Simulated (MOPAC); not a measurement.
**MNDOD run of Si2H4ClF (SMILES F[SiH2][SiH2]Cl)**

What is the adiabatic ionisation energy of Si2H4ClF at MNDOD? 

The calculation is run with MOPAC 23.2.5.

6 further runs of the same task are left out: 6 set aside as unsound or not needed.

## Step 1: The system as given

Si2H4ClF has 8 atoms, charge 0, and is taken as a singlet. SMILES: `F[SiH2][SiH2]Cl`. All atoms were displaced at random from a relaxed shape. The run starts from this shape.

Bond lengths: F1–Si2 1.594 Å, Si2–Si3 2.309 Å, Si3–Cl4 2.082 Å, Si2–H5 1.480 Å, Si2–H6 1.493 Å, Si3–H7 1.472 Å, Si3–H8 1.501 Å. Some angles: F1–Si2–Si3 110.5°, Si2–Si3–Cl4 109.4°, F1–Si2–H5 107.9°, F1–Si2–H6 108.2°, Si3–Si2–H5 111.8°, Si3–Si2–H6 109.9°, Si2–Si3–H7 111.3°, Si2–Si3–H8 112.3°, Cl4–Si3–H7 107.3°, Cl4–Si3–H8 106.4°.

## Step 2: A structure relaxation at MNDOD

Input file job.mop:

```
GNORM=0.02 BONDS GRADIENTS DISP CYCLES=300 EF MNDOD THREADS=1 AUX(PRECISION=6)
ClFH4Si2 optimise

F     -1.768791     1.430374     0.052792
Si    -0.198662     1.164864     0.124720
Si     0.243793    -1.100081     0.054699
Cl    -0.344148    -1.863070    -1.790836
H      0.435917     1.883681    -1.003286
H      0.315291     1.745029     1.400627
H      1.683025    -1.369542     0.201666
H     -0.527054    -1.862414     1.092115
```

Run with:

```sh
$ mopac job.mop
```

job.out:

```text
MOPAC v23.2.5
MNDOD CALCULATION RESULTS
[...]
 *  GNORM      - EXIT WHEN GRADIENT NORM DROPS BELOW 0.020
[...]
           Empirical Formula: H4 F Si2 Cl  =     8 atoms
      MOLECULAR POINT GROUP   :   C1
[...]
 CYCLE:     1 TIME:   0.008 TIME LEFT:  2.00D  GRAD.:   176.157 HEAT: -106.5689
[...]
 CYCLE:    45 TIME:   0.000 TIME LEFT:  2.00D  GRAD.:     0.020 HEAT: -116.2420
[...]
     SCF FIELD WAS ACHIEVED
[...]
                              SUM =       -116.24199 KCAL/MOL = FINAL HEAT OF FORMATION
          TOTAL ENERGY            =       -976.78545 EV
          ELECTRONIC ENERGY       =      -2322.66036 EV
          CORE-CORE REPULSION     =       1345.87491 EV
          COSMO AREA              =        138.72 SQUARE ANGSTROMS
          COSMO VOLUME            =        134.12 CUBIC ANGSTROMS
          GRADIENT NORM           =          0.01996          =       0.00706 PER ATOM
          IONIZATION POTENTIAL    =         11.496450 EV
          HOMO LUMO ENERGIES (EV) =        -11.496 -0.030
          NO. OF FILLED LEVELS    =         13
          MOLECULAR WEIGHT        =        114.6540         POINT GROUP:  C1
[...]
                             CARTESIAN COORDINATES
   1    F       -1.823786436     1.423887648     0.039852258
   2   Si       -0.160316540     1.146995787     0.137311055
   3   Si        0.241040102    -1.087807364     0.031873480
   4   Cl       -0.347943359    -1.857306935    -1.777322644
   5    H        0.490805106     1.796433902    -0.944671069
   6    H        0.328309871     1.650270167     1.371647892
   7    H        1.638396678    -1.299777625     0.210399917
   8    H       -0.476939511    -1.726658784     1.083803936
           Empirical Formula: H4 F Si2 Cl  =     8 atoms
      MOLECULAR POINT GROUP   :   C1
[...]
              NET ATOMIC CHARGES AND DIPOLE CONTRIBUTIONS
  ATOM NO.   TYPE          CHARGE      No. of ELECS.   s-Pop       p-Pop       d-Pop
    1          F          -0.266859        7.2669     1.82487     5.44199
    2         Si           0.758567        3.2414     1.04996     1.84653     0.34494
    3         Si           0.444683        3.5553     1.12161     2.14484     0.28887
    4         Cl          -0.115077        7.1151     1.94699     5.14696     0.02113
    5          H          -0.226921        1.2269     1.22692
    6          H          -0.226747        1.2267     1.22675
    7          H          -0.183873        1.1839     1.18387
    8          H          -0.183774        1.1838     1.18377
 DIPOLE           X         Y         Z       TOTAL
 POINT-CHG.     0.542    -0.026    -0.107     0.553
 HYBRID         0.117    -0.072     0.196     0.240
 SUM            0.659    -0.099     0.089     0.673
[...]
 * JOB ENDED NORMALLY *
[...]
```

It took 0.2 s on 1 thread of Arm Neoverse V1, shared host.

The path in brief:

| step | energy from the first frame kept (eV) | largest force (eV/Å) |
| --- | --- | --- |
| 0 | 0.0000 | 5.3194 |
| 2 | -0.3357 | 1.5651 |
| 4 | -0.3894 | 0.3887 |
| 6 | -0.4057 | 0.2605 |
| 8 | -0.4176 | 0.1272 |
| 10 | -0.4186 | 0.0421 |
| 12 | -0.4190 | 0.0178 |
| 14 | -0.4192 | 0.0111 |
| 16 | -0.4192 | 0.0119 |
| 18 | -0.4193 | 0.0099 |
| 20 | -0.4194 | 0.0084 |
| 22 | -0.4194 | 0.0032 |
| 24 | -0.4194 | 0.0032 |
| 26 | -0.4194 | 0.0025 |
| 28 | -0.4194 | 0.0022 |
| 30 | -0.4194 | 0.0019 |
| 32 | -0.4194 | 0.0041 |
| 34 | -0.4194 | 0.0039 |
| 36 | -0.4195 | 0.0051 |
| 38 | -0.4195 | 0.0027 |
| 40 | -0.4195 | 0.0008 |
| 42 | -0.4195 | 0.0006 |
| 44 | -0.4195 | 0.0004 |

After the run. Bond lengths: F1–Si2 1.689 Å, Si2–Si3 2.273 Å, Si3–Cl4 2.052 Å, Si2–H5 1.420 Å, Si2–H6 1.420 Å, Si3–H7 1.425 Å, Si3–H8 1.425 Å. Some angles: F1–Si2–Si3 109.4°, Si2–Si3–Cl4 111.0°, F1–Si2–H5 109.4°, F1–Si2–H6 109.3°, Si3–Si2–H5 109.5°, Si3–Si2–H6 109.2°, Si2–Si3–H7 108.3°, Si2–Si3–H8 108.5°, Cl4–Si3–H7 109.6°, Cl4–Si3–H8 109.8°.

## Step 3: The doublet cation: a structure relaxation at MNDOD

Input file clfh4si2.mop:

```
MNDOD GNORM=0.05 CYCLES=300 CHARGE=1 DISP UHF AUX(PRECISION=9) THREADS=1
job ClFH4Si2

F -1.823786 1 1.423888 1 0.039852 1
Si -0.160317 1 1.146996 1 0.137311 1
Si 0.241040 1 -1.087807 1 0.031873 1
Cl -0.347943 1 -1.857307 1 -1.777323 1
H 0.490805 1 1.796434 1 -0.944671 1
H 0.328310 1 1.650270 1 1.371648 1
H 1.638397 1 -1.299778 1 0.210400 1
H -0.476940 1 -1.726659 1 1.083804 1
```

Run with:

```sh
$ mopac clfh4si2.mop
```

clfh4si2.out:

```text
MOPAC v23.2.5
MNDOD CALCULATION RESULTS
[...]
 *  GNORM      - EXIT WHEN GRADIENT NORM DROPS BELOW 0.050
[...]
           Empirical Formula: H4 F Si2 Cl  =     8 atoms
      MOLECULAR POINT GROUP   :   C1
[...]
 CYCLE:     1 TIME:   0.039 TIME LEFT:  2.00D  GRAD.:   142.799 HEAT:  143.5402
[...]
 CYCLE:    46 TIME:   0.008 TIME LEFT:  2.00D  GRAD.:     0.048 HEAT:  119.7743
[...]
     SCF FIELD WAS ACHIEVED
[...]
                              SUM =        119.77433 KCAL/MOL = FINAL HEAT OF FORMATION
          TOTAL ENERGY            =       -966.55101 EV
          ELECTRONIC ENERGY       =      -2271.85433 EV
          CORE-CORE REPULSION     =       1305.30331 EV
          COSMO AREA              =        142.59 SQUARE ANGSTROMS
          COSMO VOLUME            =        137.99 CUBIC ANGSTROMS
          GRADIENT NORM           =          0.04824          =       0.01706 PER ATOM
          IONIZATION POTENTIAL    =         15.257337 EV
          ALPHA SOMO LUMO (EV)    =        -15.257 -6.181
          BETA  SOMO LUMO (EV)    =        -17.496 -8.407
          NO. OF ALPHA ELECTRONS  =         13
          NO. OF BETA  ELECTRONS  =         12
          MOLECULAR WEIGHT        =        114.6540         POINT GROUP:  C1
[...]
                             CARTESIAN COORDINATES
   1    F       -1.860382693     1.627838857     0.111373794
   2   Si       -0.227944579     1.350478799     0.201297422
   3   Si        0.270535130    -1.278180157    -0.062536767
   4   Cl       -0.286391841    -2.042306782    -1.810442461
   5    H        0.514200835     1.699238136    -0.935158941
   6    H        0.348594861     1.415395092     1.474952808
   7    H        1.639882359    -1.009829615     0.154754704
   8    H       -0.526977002    -1.542004282     1.073138052
           Empirical Formula: H4 F Si2 Cl  =     8 atoms
      MOLECULAR POINT GROUP   :   C1
[...]
              NET ATOMIC CHARGES AND DIPOLE CONTRIBUTIONS
  ATOM NO.   TYPE          CHARGE      No. of ELECS.   s-Pop       p-Pop       d-Pop
    1          F          -0.208480        7.2085     1.82351     5.38497
    2         Si           1.057744        2.9423     1.04435     1.57548     0.32243
    3         Si           0.642234        3.3578     1.12499     1.94982     0.28296
    4         Cl           0.116175        6.8838     1.94712     4.91474     0.02196
    5          H          -0.176202        1.1762     1.17620
    6          H          -0.166995        1.1670     1.16700
    7          H          -0.130460        1.1305     1.13046
    8          H          -0.134016        1.1340     1.13402
 DIPOLE           X         Y         Z       TOTAL
 POINT-CHG.     1.749     0.829     0.891     2.131
 HYBRID         0.288    -0.010     0.430     0.518
 SUM            2.037     0.819     1.321     2.562
[...]
                    (S**2)  =    0.752508
[...]
 * JOB ENDED NORMALLY *
[...]
```

Run time: 0.34 s. Hardware: 1 thread of Arm Neoverse V1, shared host.

Step by step:

| step | energy from the first frame kept (eV) | largest force (eV/Å) |
| --- | --- | --- |
| 0 | 0.0000 | 4.1939 |
| 2 | -0.6921 | 4.0011 |
| 4 | -0.9603 | 0.7359 |
| 6 | -0.9895 | 0.5493 |
| 8 | -0.9998 | 0.1255 |
| 10 | -1.0087 | 0.1741 |
| 12 | -1.0179 | 0.1593 |
| 14 | -1.0231 | 0.0759 |
| 16 | -1.0249 | 0.0816 |
| 18 | -1.0264 | 0.0500 |
| 20 | -1.0280 | 0.1193 |
| 22 | -1.0293 | 0.0523 |
| 24 | -1.0297 | 0.0277 |
| 26 | -1.0302 | 0.0224 |
| 28 | -1.0304 | 0.0127 |
| 30 | -1.0305 | 0.0074 |
| 32 | -1.0305 | 0.0100 |
| 34 | -1.0306 | 0.0033 |
| 36 | -1.0306 | 0.0021 |
| 38 | -1.0306 | 0.0035 |
| 40 | -1.0306 | 0.0039 |
| 42 | -1.0306 | 0.0023 |
| 44 | -1.0306 | 0.0017 |
| 45 | -1.0306 | 0.0012 |

After the run. Bond lengths: F1–Si2 1.658 Å, Si3–Cl4 1.987 Å, Si2–H5 1.401 Å, Si2–H6 1.400 Å, Si3–H7 1.412 Å, Si3–H8 1.413 Å. Angles: F1–Si2–H5 115.8°, F1–Si2–H6 116.6°, Cl4–Si3–H7 118.7°, Cl4–Si3–H8 118.5°, H5–Si2–H6 120.5°, H7–Si3–H8 117.3°. A long bond or contact: Si2–Si3 2.688 Å.

## Step 4: Results

Level: MNDOD.

| quantity | value |
| --- | --- |
| run 1, MNDOD: total energy at the end | -35.89620 Eh |
| run 1, MNDOD: dipole moment | 0.67 D |
| run 1, MNDOD: HOMO energy | -11.50 eV |
| run 1, MNDOD: LUMO energy | -0.03 eV |
| run 1, MNDOD: HOMO–LUMO gap | 11.47 eV |
| run 1, MNDOD: heat of formation | -116.2 kcal/mol |
| doublet cation: total energy at the end | -35.52009 Eh |
| doublet cation: HOMO energy (over α and β) | -15.26 eV |
| doublet cation: LUMO energy (over α and β) | -8.41 eV |
| doublet cation: heat of formation | 119.8 kcal/mol |
| doublet cation: ⟨S²⟩ | 0.753 |
| adiabatic ionisation energy (to the doublet cation, no zero-point term) | 10.235 eV |

**Reading.** The adiabatic ionisation energy (to the doublet cation, no zero-point term) is 10.23 eV (987 kJ/mol). The optimisation (run 1, MNDOD) took 44 steps and changed the energy by -0.419 eV. The optimisation (doublet cation) took 45 steps and changed the energy by -1.031 eV.
